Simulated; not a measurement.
# Ba4W: a trial structure relaxed

The task: take a trial cell of Ba4W to zero force and stress.

Computed with an electronic-structure code (DFT PBE, scalar-relativistic, plane waves, PAW, unless a step's input says otherwise).

**1. The starting structure**

Symmetry: P6/mmm, No. 191, hexagonal system. Conventional cell: a = 6.304 Å, b = 6.304 Å, c = 5.194 Å, α = 90.00°, β = 90.00°, γ = 120.00°. Ba (site symmetry mmm) has 6 Ba at 3.15 Å in its first shell of neighbours. Ba (site symmetry 6/mmm) is surrounded by 2 W at 2.60 Å. Around W (site symmetry 6/mmm) lie 2 Ba at 2.60 Å.

Structure file:

```xyz
5
Lattice="6.3043 0.0000 0.0000 -3.1522 5.4597 0.0000 0.0000 0.0000 5.1944" Properties=species:S:1:pos:R:3 pbc="T T T"
Ba    3.1522    0.0000    2.5972
Ba   -1.5761    2.7299    2.5972
Ba    1.5761    2.7299    2.5972
Ba    0.0000    0.0000    2.5972
W     0.0000    0.0000    0.0000
```

The cell is invented: random cell by space group and Wyckoff sites (P6/mmm, No. 191). The dimensions are guesses.

**2. A first look at the guess**

input.yaml reads:

```yaml
crystal:
  lattice:
    - [6.30434924, 0.0, 0.0]
    - [-3.15217462, 5.4597266, 0.0]
    - [0.0, 0.0, 5.19435533]
  atoms:
    - { symbol: Ba, position: [0.5, 0.0, 0.5] }
    - { symbol: Ba, position: [0.0, 0.5, 0.5] }
    - { symbol: Ba, position: [0.5, 0.5, 0.5] }
    - { symbol: Ba, position: [0.0, 0.0, 0.5] }
    - { symbol: W, position: [0.0, 0.0, 0.0] }
basis:
  ecutwfc: 420
kpoints:
  mp_grid: { grid: [3, 3, 4] }
hamiltonian:
  xc: pbe
scf:
  occupations: { method: gaussian, width: 0.1 }
  lower_state_search: "off"
output:
  forces: true
  stress: true
  eigenvalues: true
```

On the command line:

```console
dft run input.yaml --threads 1 --pin off --max-ram 2560MiB --backend cpu --events-out ev --progress --plain --runs-dir out
```

Output (excerpt; [...] marks lines left out):

```text
Warning: RAYON_NUM_THREADS=1 ignored (pool sized by the plan → 1); use --threads N
[...]
Pseudopotentials: kind: paw
Pseudopotential: Ba, paw, valence charge 10, recommended cutoff 420 eV (normal), Ba.paw
Pseudopotential: W, paw, valence charge 14, recommended cutoff 420 eV (normal), W.paw
Functional definition: PBE
[...]
Crystal: 5 atoms, lattice volume = 178.790 Å³
Basis set: ecut = 420 eV, 3509 PW (Γ), exchange–correlation on 90×90×72 points (8 copies of the dense FFT grid, shifted against one another)
Bands: 33, of which v1, the nominal top of the filled ones, is band 27 counted from 1 (26 counted from 0)
Symmetry: 24 space group operations
Space group: P6/mmm (ITA 191), of the structure as read, at distance tolerance 5.6e-5 Å
k-points: 9 of 36
[...]
SCF iter   1: F=—  HF=-34172.227924 eV  |F-HF|=—  |Δ(HF+E_count)|=         —  Δρ=2.05e-2  dr2=7.37e-1  ethr=1.77e-3  ⟨swp⟩=11.2  Hψ=1801  notcnv=0
[...]
SCF iter   9: F=-34172.092604 eV  HF=-34172.092604 eV  |F-HF|=3.35e-8  |Δ(HF+E_count)|=   2.05e-8  Δρ=4.29e-6  dr2=4.78e-8  ethr=1.85e-10  ⟨swp⟩=9.3  Hψ=1605  notcnv=0
[...]
SCF converged after 9 iterations
Free energy (F): -34172.092604 eV
[...]
E sigma→0 (E₀):  -34172.064324 eV
Entropy (-TS):   -0.056561 eV (-11.312 meV/atom)
Fermi energy:    10.339969 eV
[...]
--- Forces (eV/Å), atoms counted from 1 ---
  atom   1  Ba    -0.00000000     0.00000000     0.00000000
  atom   2  Ba    -0.00000000     0.00000000     0.00000000
  atom   3  Ba     0.00000000     0.00000000     0.00000000
  atom   4  Ba     0.00000000    -0.00000000     0.00000000
  atom   5  W     -0.00000000     0.00000000     0.00000000
[...]
--- Stress (GPa, compression-positive) ---
       13.970754      -0.000000       0.000000
        0.000000      13.970754       0.000000
        0.000000       0.000000      -2.418648
  P = ⅓ Tr σ = 8.5076 GPa (85.076 kbar)
--- Band table (eV; the first three rows and the last of 9) ---
[...]
```

Run time: 8.6 s. Hardware: 1 thread of AMD EPYC (Zen 3), shared host; peak memory 0.44 GiB.

Read-out: pressure 8.5 GPa, largest force 0.00 eV/Å, gap on this mesh none (metal). A cheap, loose relaxation comes first.

**3. A loose first relaxation**

Changes to input.yaml since step 2:

```diff
@@ -24 +24,6 @@
   eigenvalues: true
+relax:
+  adjacent_minimum: "off"
+  f_tol: 0.04
+  max_steps: 70
+  cell: { stress_tol: 0.4 }
```

On the command line:

```console
dft run input.yaml --threads 1 --pin off --max-ram 2560MiB --backend cpu --events-out ev --progress --plain --runs-dir out
```

Output:

```text
Warning: RAYON_NUM_THREADS=1 ignored (pool sized by the plan → 1); use --threads N
Engine: dft, x86_64-unknown-linux-gnu
[... 4 set-up lines as earlier in the session ...]
  parameter kappa = 0.804
  parameter beta = 0.06672455060314922
  exchange = pbe_x(kappa = kappa, mu = beta*pi^2/3)
  correlation = pbe_c(beta = beta)
Crystal: 5 atoms, lattice volume = 178.790 Å³
Basis set: ecut = 420 eV, 3509 PW (Γ), exchange–correlation on 90×90×72 points (8 copies of the dense FFT grid, shifted against one another)
Bands: 33, of which v1, the nominal top of the filled ones, is band 27 counted from 1 (26 counted from 0)
[... 2 set-up lines as earlier in the session ...]
k-points: 9 of 36
Non-local potential: Ba, projectors of the file, l = 0: 3, l = 1: 2, l = 2: 2, l = 3: 2
Non-local potential: W, projectors of the file, l = 0: 3, l = 1: 2, l = 2: 2, l = 3: 1
PAW form: soft (Blöchl's): semilocal exchange-correlation on the pseudo side does not see the compensation charge
PAW one-centre angular grid: Ba, 194 points (default); XC on 64 Gauss nodes
PAW one-centre angular grid: W, 590 points (default); XC on 64 Gauss nodes
Initial density: superposition of atomic densities (neutral atoms: chi_scale 0, normalization atom), corrected by the library's trained network
Initial wavefunctions: pseudopotential atomic-orbital guess
Functional: x = pbe(κ = 0.804, μ = 0.2195149727645171), c = pbe(β = 0.06672455060314922)
SCF iter   1: F=—  HF=-34172.227925 eV  |F-HF|=—  |Δ(HF+E_count)|=         —  Δρ=2.05e-2  dr2=7.37e-1  ethr=1.77e-3  ⟨swp⟩=11.2  Hψ=1801  notcnv=0
preconditioner: auto → Kerker (q_TF=auto, 2.235 Å⁻¹)  [metal: Δε(μ)=0.035 eV  Ē_g=9.929 eV  σ=0.100 eV  W_gap=0.20  n_scr=26 (ndim 8)  ℏωp=17.1 eV  f_vac=0.000  D(μ)=11.02/eV (n_scr^D=118)]
SCF iter   2: F=—  HF=-34172.100828 eV  |F-HF|=—  |Δ(HF+E_count)|=   1.27e-1  Δρ=1.01e-2  dr2=1.47e-1  ethr=1.36e-3  ⟨swp⟩=2.0  Hψ=409  notcnv=0  defer=3
SCF iter   3: F=—  HF=-34172.092024 eV  |F-HF|=—  |Δ(HF+E_count)|=   8.80e-3  Δρ=2.34e-3  dr2=1.92e-2  ethr=2.73e-4  ⟨swp⟩=2.0  Hψ=493  notcnv=0  defer=4
SCF iter   4: F=—  HF=-34172.092810 eV  |F-HF|=—  |Δ(HF+E_count)|=   7.86e-4  Δρ=1.74e-3  dr2=5.65e-3  ethr=3.56e-5  ⟨swp⟩=2.0  Hψ=414  notcnv=0  defer=4
SCF iter   5: F=—  HF=-34172.092625 eV  |F-HF|=—  |Δ(HF+E_count)|=   1.85e-4  Δρ=3.85e-4  dr2=6.06e-4  ethr=1.05e-5  ⟨swp⟩=1.7  Hψ=339  notcnv=0  defer=4
SCF iter   6: F=—  HF=-34172.092646 eV  |F-HF|=—  |Δ(HF+E_count)|=   2.16e-5  Δρ=1.52e-4  dr2=1.28e-4  ethr=1.12e-6  ⟨swp⟩=2.1  Hψ=474  notcnv=0  defer=4
SCF iter   7: F=—  HF=-34172.092648 eV  |F-HF|=—  |Δ(HF+E_count)|=   1.14e-6  Δρ=3.44e-5  dr2=7.63e-6  ethr=2.38e-7  ⟨swp⟩=2.0  Hψ=359  notcnv=0  defer=4
SCF iter   8: F=—  HF=-34172.092604 eV  |F-HF|=—  |Δ(HF+E_count)|=   4.33e-5  Δρ=1.39e-5  dr2=2.84e-7  ethr=1.41e-8  ⟨swp⟩=2.0  Hψ=549  notcnv=0  defer=3
SCF iter   9: F=-34172.092604 eV  HF=-34172.092604 eV  |F-HF|=3.35e-8  |Δ(HF+E_count)|=   2.04e-8  Δρ=4.30e-6  dr2=4.79e-8  ethr=1.85e-10  ⟨swp⟩=9.4  Hψ=1606  notcnv=0
SCF 1 converged in 9 iterations: F = -34172.092604 eV  dr2 = 4.79e-8
relax step   1: F+E_penalty+E_count = -34172.09260423 eV  Δ(F+E_penalty+E_count) = +0.000e0 eV  max|allowed force component| = 2.025e-30 eV/Å  Δτ_max = 0.0000 Å  P = +8.508 GPa  Ω = 178.790 Å³  (9 SCF iters, dr2 threshold 1.00e-7 eV, accepted)
Crystal: 5 atoms, lattice volume = 194.839 Å³
Basis set: ecut = 420 eV, 3737 PW (Γ), exchange–correlation on 90×90×72 points (8 copies of the dense FFT grid, shifted against one another)
Initial density: handed on by an earlier stage of this run
Initial wavefunctions: those handed on with the density
SCF iter   1: F=—  HF=-34173.755766 eV  |F-HF|=—  |Δ(HF+E_count)|=         —  Δρ=2.80e-2  dr2=6.06e0  ethr=3.10e-3  ⟨swp⟩=9.9  Hψ=1625  notcnv=0
preconditioner: auto → Kerker (q_TF=auto, 2.203 Å⁻¹)  [metal: Δε(μ)=0.037 eV  Ē_g=9.804 eV  σ=0.100 eV  W_gap=0.21  n_scr=32 (ndim 8)  ℏωp=16.4 eV  f_vac=0.000  D(μ)=7.13/eV (n_scr^D=58)]
SCF iter   2: F=—  HF=-34173.370203 eV  |F-HF|=—  |Δ(HF+E_count)|=   3.86e-1  Δρ=6.90e-3  dr2=3.49e-1  ethr=3.10e-3  ⟨swp⟩=1.8  Hψ=416  notcnv=0
SCF iter   3: F=—  HF=-34173.335459 eV  |F-HF|=—  |Δ(HF+E_count)|=   3.47e-2  Δρ=2.79e-3  dr2=5.31e-2  ethr=6.46e-4  ⟨swp⟩=1.8  Hψ=482  notcnv=0  defer=4
SCF iter   4: F=—  HF=-34173.328322 eV  |F-HF|=—  |Δ(HF+E_count)|=   7.14e-3  Δρ=2.32e-3  dr2=1.85e-2  ethr=9.84e-5  ⟨swp⟩=2.0  Hψ=407  notcnv=0  defer=4
SCF iter   5: F=—  HF=-34173.326143 eV  |F-HF|=—  |Δ(HF+E_count)|=   2.18e-3  Δρ=7.26e-4  dr2=1.91e-3  ethr=3.43e-5  ⟨swp⟩=1.1  Hψ=319  notcnv=0  defer=4
SCF iter   6: F=—  HF=-34173.326054 eV  |F-HF|=—  |Δ(HF+E_count)|=   8.90e-5  Δρ=3.14e-4  dr2=6.76e-4  ethr=3.54e-6  ⟨swp⟩=2.2  Hψ=521  notcnv=0  defer=4
SCF iter   7: F=—  HF=-34173.326044 eV  |F-HF|=—  |Δ(HF+E_count)|=   9.36e-6  Δρ=9.09e-5  dr2=5.07e-5  ethr=1.25e-6  ⟨swp⟩=1.3  Hψ=296  notcnv=0  defer=4
SCF iter   8: F=—  HF=-34173.326000 eV  |F-HF|=—  |Δ(HF+E_count)|=   4.45e-5  Δρ=2.14e-5  dr2=1.26e-6  ethr=9.39e-8  ⟨swp⟩=2.1  Hψ=522  notcnv=0  defer=3
SCF iter   9: F=-34173.326001 eV  HF=-34173.326001 eV  |F-HF|=2.13e-8  |Δ(HF+E_count)|=   7.46e-7  Δρ=5.83e-6  dr2=1.16e-7  ethr=9.26e-10  ⟨swp⟩=11.2  Hψ=1833  notcnv=0
SCF 2 converged in 9 iterations: F = -34173.326001 eV  dr2 = 1.16e-7
relax step   2: F+E_penalty+E_count = -34173.32600067 eV  Δ(F+E_penalty+E_count) = -1.233e0 eV  max|allowed force component| = 7.652e-30 eV/Å  Δτ_max = 0.0000 Å  P = +5.121 GPa  Ω = 194.839 Å³  energy of the carried Pulay correction = -6.577e-4 eV  (9 SCF iters, dr2 threshold 5.00e-7 eV, accepted)
Crystal: 5 atoms, lattice volume = 211.737 Å³
Basis set: ecut = 420 eV, 4163 PW (Γ), exchange–correlation on 90×90×72 points (8 copies of the dense FFT grid, shifted against one another)
SCF iter   1: F=—  HF=-34174.433574 eV  |F-HF|=—  |Δ(HF+E_count)|=         —  Δρ=2.48e-2  dr2=5.13e0  ethr=3.10e-3  ⟨swp⟩=9.8  Hψ=1664  notcnv=0
preconditioner: auto → Kerker (q_TF=auto, 2.173 Å⁻¹)  [metal: Δε(μ)=0.135 eV  Ē_g=9.815 eV  σ=0.100 eV  W_gap=0.48  n_scr=32 (ndim 8)  ℏωp=15.7 eV  f_vac=0.000  D(μ)=7.64/eV (n_scr^D=58)]
SCF iter   2: F=—  HF=-34174.125133 eV  |F-HF|=—  |Δ(HF+E_count)|=   3.08e-1  Δρ=5.32e-3  dr2=2.10e-1  ethr=3.10e-3  ⟨swp⟩=3.0  Hψ=440  notcnv=0
SCF iter   3: F=—  HF=-34174.096602 eV  |F-HF|=—  |Δ(HF+E_count)|=   2.85e-2  Δρ=2.72e-3  dr2=6.38e-2  ethr=3.89e-4  ⟨swp⟩=2.6  Hψ=509  notcnv=0  defer=2
SCF iter   4: F=—  HF=-34174.095169 eV  |F-HF|=—  |Δ(HF+E_count)|=   1.43e-3  Δρ=3.38e-3  dr2=3.98e-2  ethr=1.18e-4  ⟨swp⟩=1.7  Hψ=323  notcnv=0  defer=2
SCF iter   5: F=—  HF=-34174.091207 eV  |F-HF|=—  |Δ(HF+E_count)|=   3.96e-3  Δρ=1.06e-3  dr2=9.64e-3  ethr=7.37e-5  ⟨swp⟩=1.1  Hψ=294  notcnv=0  defer=2
SCF iter   6: F=—  HF=-34174.091339 eV  |F-HF|=—  |Δ(HF+E_count)|=   1.32e-4  Δρ=7.08e-4  dr2=3.97e-3  ethr=1.79e-5  ⟨swp⟩=2.3  Hψ=509  notcnv=0  defer=2
SCF iter   7: F=—  HF=-34174.091183 eV  |F-HF|=—  |Δ(HF+E_count)|=   1.56e-4  Δρ=2.54e-4  dr2=5.11e-4  ethr=7.36e-6  ⟨swp⟩=1.4  Hψ=297  notcnv=0  defer=2
SCF iter   8: F=—  HF=-34174.091154 eV  |F-HF|=—  |Δ(HF+E_count)|=   2.88e-5  Δρ=7.06e-5  dr2=4.50e-5  ethr=9.46e-7  ⟨swp⟩=2.0  Hψ=355  notcnv=0  defer=2
SCF iter   9: F=—  HF=-34174.091106 eV  |F-HF|=—  |Δ(HF+E_count)|=   4.77e-5  Δρ=1.73e-5  dr2=2.18e-6  ethr=8.33e-8  ⟨swp⟩=2.0  Hψ=486  notcnv=0  defer=3
SCF iter  10: F=-34174.091106 eV  HF=-34174.091106 eV  |F-HF|=6.71e-8  |Δ(HF+E_count)|=   2.64e-7  Δρ=4.67e-6  dr2=1.09e-7  ethr=9.26e-10  ⟨swp⟩=13.0  Hψ=2047  notcnv=0
SCF 3 converged in 10 iterations: F = -34174.091106 eV  dr2 = 1.09e-7
relax step   3: F+E_penalty+E_count = -34174.09110636 eV  Δ(F+E_penalty+E_count) = -7.651e-1 eV  max|allowed force component| = 1.262e-30 eV/Å  Δτ_max = 0.0000 Å  P = +3.333 GPa  Ω = 211.737 Å³  energy of the carried Pulay correction = -1.293e-3 eV  (10 SCF iters, dr2 threshold 5.00e-7 eV, accepted)
[... 12 lines left out ...]
relax step   4: F+E_penalty+E_count = -34174.60864645 eV  Δ(F+E_penalty+E_count) = -5.175e-1 eV  max|allowed force component| = 1.323e-29 eV/Å  Δτ_max = 0.0000 Å  P = +2.028 GPa  Ω = 230.669 Å³  energy of the carried Pulay correction = -1.943e-3 eV  (8 SCF iters, dr2 threshold 5.00e-7 eV, accepted)
[... 13 lines left out ...]
relax step   5: F+E_penalty+E_count = -34174.87634601 eV  Δ(F+E_penalty+E_count) = -2.677e-1 eV  max|allowed force component| = 1.709e-30 eV/Å  Δτ_max = 0.0000 Å  P = +0.701 GPa  Ω = 251.149 Å³  energy of the carried Pulay correction = -2.583e-3 eV  (9 SCF iters, dr2 threshold 5.00e-7 eV, accepted)
[... 14 lines left out ...]
relax step   6: F+E_penalty+E_count = -34174.91766948 eV  Δ(F+E_penalty+E_count) = -4.132e-2 eV  max|allowed force component| = 2.288e-30 eV/Å  Δτ_max = 0.0000 Å  P = +0.001 GPa  Ω = 263.055 Å³  energy of the carried Pulay correction = -2.930e-3 eV  (9 SCF iters, dr2 threshold 5.00e-7 eV, accepted)
[... 13 lines left out ...]
relax step   7: F+E_penalty+E_count = -34175.01085716 eV  Δ(F+E_penalty+E_count) = -9.319e-2 eV  max|allowed force component| = 1.473e-30 eV/Å  Δτ_max = 0.0000 Å  P = +0.505 GPa  Ω = 263.055 Å³  stress off target by 7.07e-1 GPa  SCF on the basis re-selected at this cell (its energy is not comparable with the rows above)  (8 SCF iters)
[... 15 lines left out ...]
relax step   8: F+E_penalty+E_count = -34175.03530213 eV  Δ(F+E_penalty+E_count) = -2.444e-2 eV  max|allowed force component| = 4.049e-30 eV/Å  Δτ_max = 0.0000 Å  P = +0.204 GPa  Ω = 272.296 Å³  energy of the carried Pulay correction = -2.616e-4 eV  (8 SCF iters, dr2 threshold 5.00e-7 eV, accepted)
iter 1 solved again at ethr=2.53e-6 eV; its pass at ethr=3.10e-3 eV (dr2=1.37e-3 eV) is discarded
SCF iter   1: F=—  HF=-34175.035278 eV  |F-HF|=—  |Δ(HF+E_count)|=         —  Δρ=5.16e-5  dr2=4.57e-7  ethr=2.53e-6  ⟨swp⟩=3.1  Hψ=2575  notcnv=0
eigensolver tolerance schedule: the retry pair's looser diagonalisation over-reported the residual by 2990.67 of it (diagonalisation noise at an unbounded share of the residual, at the tolerance the schedule requests for it); recorded, not acted on — ethr = c·dr2/N_el stays at c = 1.0e-1
preconditioner: auto → Kerker (q_TF=auto, 2.083 Å⁻¹)  [metal: Δε(μ)=0.022 eV  Ē_g=1.517 eV  σ=0.100 eV  W_gap=0.12  n_scr=44 (ndim 8)  ℏωp=8.4 eV  f_vac=0.000  D(μ)=14.22/eV (n_scr^D=136)]
SCF iter   2: F=—  HF=-34175.035501 eV  |F-HF|=—  |Δ(HF+E_count)|=   2.23e-4  Δρ=2.68e-5  dr2=2.56e-7  ethr=8.46e-10  ⟨swp⟩=3.7  Hψ=854  notcnv=0
SCF iter   3: F=—  HF=-34175.035525 eV  |F-HF|=—  |Δ(HF+E_count)|=   2.43e-5  Δρ=1.28e-5  dr2=1.30e-7  ethr=4.74e-10  ⟨swp⟩=1.4  Hψ=302  notcnv=0
SCF iter   4: F=—  HF=-34175.035532 eV  |F-HF|=—  |Δ(HF+E_count)|=   6.46e-6  Δρ=1.75e-6  dr2=2.39e-8  ethr=2.41e-10  ⟨swp⟩=1.1  Hψ=298  notcnv=0
SCF iter   5: F=—  HF=-34175.035532 eV  |F-HF|=—  |Δ(HF+E_count)|=  6.84e-10  Δρ=1.02e-6  dr2=5.34e-9  ethr=4.43e-11  ⟨swp⟩=2.0  Hψ=448  notcnv=0
SCF iter   6: F=-34175.035532 eV  HF=-34175.035532 eV  |F-HF|=1.16e-10  |Δ(HF+E_count)|=   6.23e-9  Δρ=2.57e-7  dr2=2.72e-10  ethr=5.93e-12  ⟨swp⟩=5.8  Hψ=1406  notcnv=0
SCF 9 converged in 6 iterations: F = -34175.035532 eV  dr2 = 2.72e-10
relax step   9: F+E_penalty+E_count = -34175.03553160 eV  Δ(F+E_penalty+E_count) = -2.295e-4 eV  max|allowed force component| = 3.997e-30 eV/Å  Δτ_max = 0.0000 Å  P = +0.204 GPa  Ω = 272.296 Å³  stress off target by 2.42e-1 GPa  SCF on the basis re-selected at this cell (its energy is not comparable with the rows above)  (6 SCF iters)
basis re-selected at this cell: Δ(F+E_penalty+E_count) = -2.295e-4 eV, ΔP = -0.001 GPa vs the last step (what re-selecting the basis moved, of the pressure what is left beyond the Pulay correction that the steps carried, after the strain that the cell walked since its last selection, with what the two solves' SCF thresholds leave and, on support functions, any second-order correction that the steps lacked; it is no measure of the basis error at this ecutwfc). This SCF's stress stands 2.42e-1 GPa from its target on what of the cell is left free (relax.cell.stress_tol is 4.00e-1 GPa) and its largest allowed force component is 4.00e-30 eV/Å (relax.f_tol is 4.00e-2 eV/Å): within both
SCF converged after 6 iterations
Free energy (F): -34175.035532 eV
Harris-Foulkes:  -34175.035532 eV  (|F-HF|=1.16e-10)
Internal energy: -34174.964446 eV  (E = F + TS)
E sigma→0 (E₀):  -34174.999989 eV
Entropy (-TS):   -0.071085 eV (-14.217 meV/atom)
Fermi energy:    6.298235 eV
--- Per-component energies (eV) ---
  E_band       = -610.580570
  E_kinetic    = 1121.346121
  E_local      = -3578.760400  (includes V_loc(G=0)·N_el)
  E_nonlocal   = 236.712928
  E_hartree    = 1326.156752
  E_xc         = -931.584509
  E_vxc        = -771.916378  (∫ρ·V_xc dr)
  E_paw        = -29468.228271  (= ΣΔE_a)
  E_vpaw       = -270.276174  (= ΣTr[D̂ρ^β])
  E_aug_tail   = -0.000067  (compensation charges beyond the density's cutoff)
  E_ewald      = -2880.607002
  E_smearing   = -0.071085  (= −TS)
  E_closure    = -0.000000  (closes the sum)
  Σ components = -34175.035532   (vs F -34175.035532, Δ=0.00e0)
--- Forces (eV/Å), atoms counted from 1 ---
  atom   1  Ba    -0.00000000     0.00000000     0.00000000
  atom   2  Ba     0.00000000     0.00000000     0.00000000
  atom   3  Ba     0.00000000    -0.00000000     0.00000000
  atom   4  Ba    -0.00000000    -0.00000000     0.00000000
  atom   5  W      0.00000000     0.00000000     0.00000000
  max |Σ_I F_I| component: 4.60e-30 eV/Å
--- Stress (GPa, compression-positive) ---
        0.242405      -0.000000       0.000000
        0.000000       0.242405      -0.000000
        0.000000      -0.000000       0.126121
  P = ⅓ Tr σ = 0.2036 GPa (2.036 kbar)
--- Band table (eV; the first three rows and the last of 9) ---
  k-point 0: bands = ["-67.2556", "-31.7524", "-31.5093", "-31.5093", "-22.8172", "-22.7201", "-22.7201", "-21.1530", "-8.5568", "-8.3000", "-8.3000", "-7.9429", "-7.8137", "-7.8137", "-7.7214", "-7.5986", "-7.5986", "-6.5049", "-6.3049", "-6.3049", "3.4799", "4.5663", "4.5663", "4.5972", "5.1888", "5.2409", "5.2409", "6.5860", "7.0146", "7.0146", "7.1486", "7.8200", "7.8622"]
  k-point 1: bands = ["-67.2557", "-31.7638", "-31.5091", "-31.5091", "-22.8161", "-22.7192", "-22.7192", "-21.0493", "-8.5525", "-8.2982", "-8.2982", "-7.9790", "-7.8403", "-7.8403", "-7.7196", "-7.5974", "-7.5974", "-7.1262", "-6.3414", "-6.3414", "3.9207", "5.0339", "5.0339", "5.2787", "5.4965", "5.4965", "6.1372", "6.3212", "6.4904", "6.8232", "6.8232", "6.9438", "6.9438"]
  k-point 2: bands = ["-67.2557", "-31.7752", "-31.5088", "-31.5088", "-22.8149", "-22.7182", "-22.7182", "-20.9424", "-8.5482", "-8.2964", "-8.2964", "-8.0230", "-7.8665", "-7.8665", "-7.7177", "-7.6649", "-7.5962", "-7.5962", "-6.3772", "-6.3772", "4.8383", "4.8703", "5.7718", "5.7718", "5.7918", "5.8970", "5.9435", "5.9435", "6.3209", "6.3209", "6.4028", "6.4028", "7.9742"]
  k-point 8: bands = ["-67.2557", "-31.7752", "-31.5088", "-31.5088", "-22.7664", "-22.7664", "-22.7187", "-20.9443", "-8.1995", "-8.1995", "-8.0978", "-7.9368", "-7.9368", "-7.8961", "-7.8961", "-7.8752", "-7.7077", "-7.6759", "-6.4842", "-6.4842", "4.6921", "5.9542", "5.9542", "6.1718", "6.1718", "6.2004", "6.2004", "6.6751", "6.6751", "6.8907", "7.1464", "7.2770", "7.2770"]
--- Relaxed structure (7 steps of the walk, 7 accepted, 2 SCFs on fresh bases) ---
  F+E_penalty+E_count = -34175.03553160 eV   max|allowed force component| = 3.997e-30 eV/Å   (the final SCF, on the basis selected at the relaxed cell)
  cell:  # Å, volume = 272.2964 Å³
    - [7.851718667950655, 0.0, 0.0]
    - [-3.9258593339753274, 6.79978782981378, 0.0]
    - [0.0, 0.0, 5.100137441941135]
  atoms:
    - { symbol: Ba, position: [0.5, -7.628034195218518e-36, 0.5] }
    - { symbol: Ba, position: [-2.7755575615628914e-17, 0.49999999999999994, 0.5] }
    - { symbol: Ba, position: [0.5, 0.49999999999999994, 0.5] }
    - { symbol: Ba, position: [2.8344062727602137e-36, -2.5606678090226244e-37, 0.5] }
    - { symbol: W, position: [3.895722717110345e-36, 2.0263724137140024e-35, 0.0] }
```

It took 94 s on 1 thread of AMD EPYC (Zen 3), shared host; peak memory 0.52 GiB.

The steps of the relaxation:

```
step  E - E(step 1) (eV/cell)  largest force component (eV/Å)  pressure (GPa)  volume (Å³)
   1                   0.0000                          0.0000            8.51       178.79
   2                  -1.2334                          0.0000            5.12       194.84
   3                  -1.9985                          0.0000            3.33       211.74
   4                  -2.5160                          0.0000            2.03       230.67
   5                  -2.7837                          0.0000            0.70       251.15
   6                  -2.8251                          0.0000            0.00       263.05
   7                  -2.9183                          0.0000            0.51       263.05
   8                  -2.9427                          0.0000            0.20       272.30
   9                  -2.9429                          0.0000            0.20       272.30
```

Step 1 is the start. Steps 7, 9 each repeat the geometry before them on a plane-wave basis chosen anew, so the energy can jump there without any move.

|  | before | after | change |
| --- | --- | --- | --- |
| a (Å) | 6.304 | 7.852 | +24.5 % |
| b (Å) | 6.304 | 7.852 | +24.5 % |
| c (Å) | 5.194 | 5.100 | -1.8 % |
| volume (Å³/atom) | 35.76 | 54.46 | +52.3 % |
| shortest distance (Å) | 2.597 | 2.550 | -1.8 % |
| space group (0.01 Å) | P6/mmm | P6/mmm | same |

The run keeps the 24 symmetry operations of the start, so it could not have lowered the symmetry.

[end of part 1 of 2]
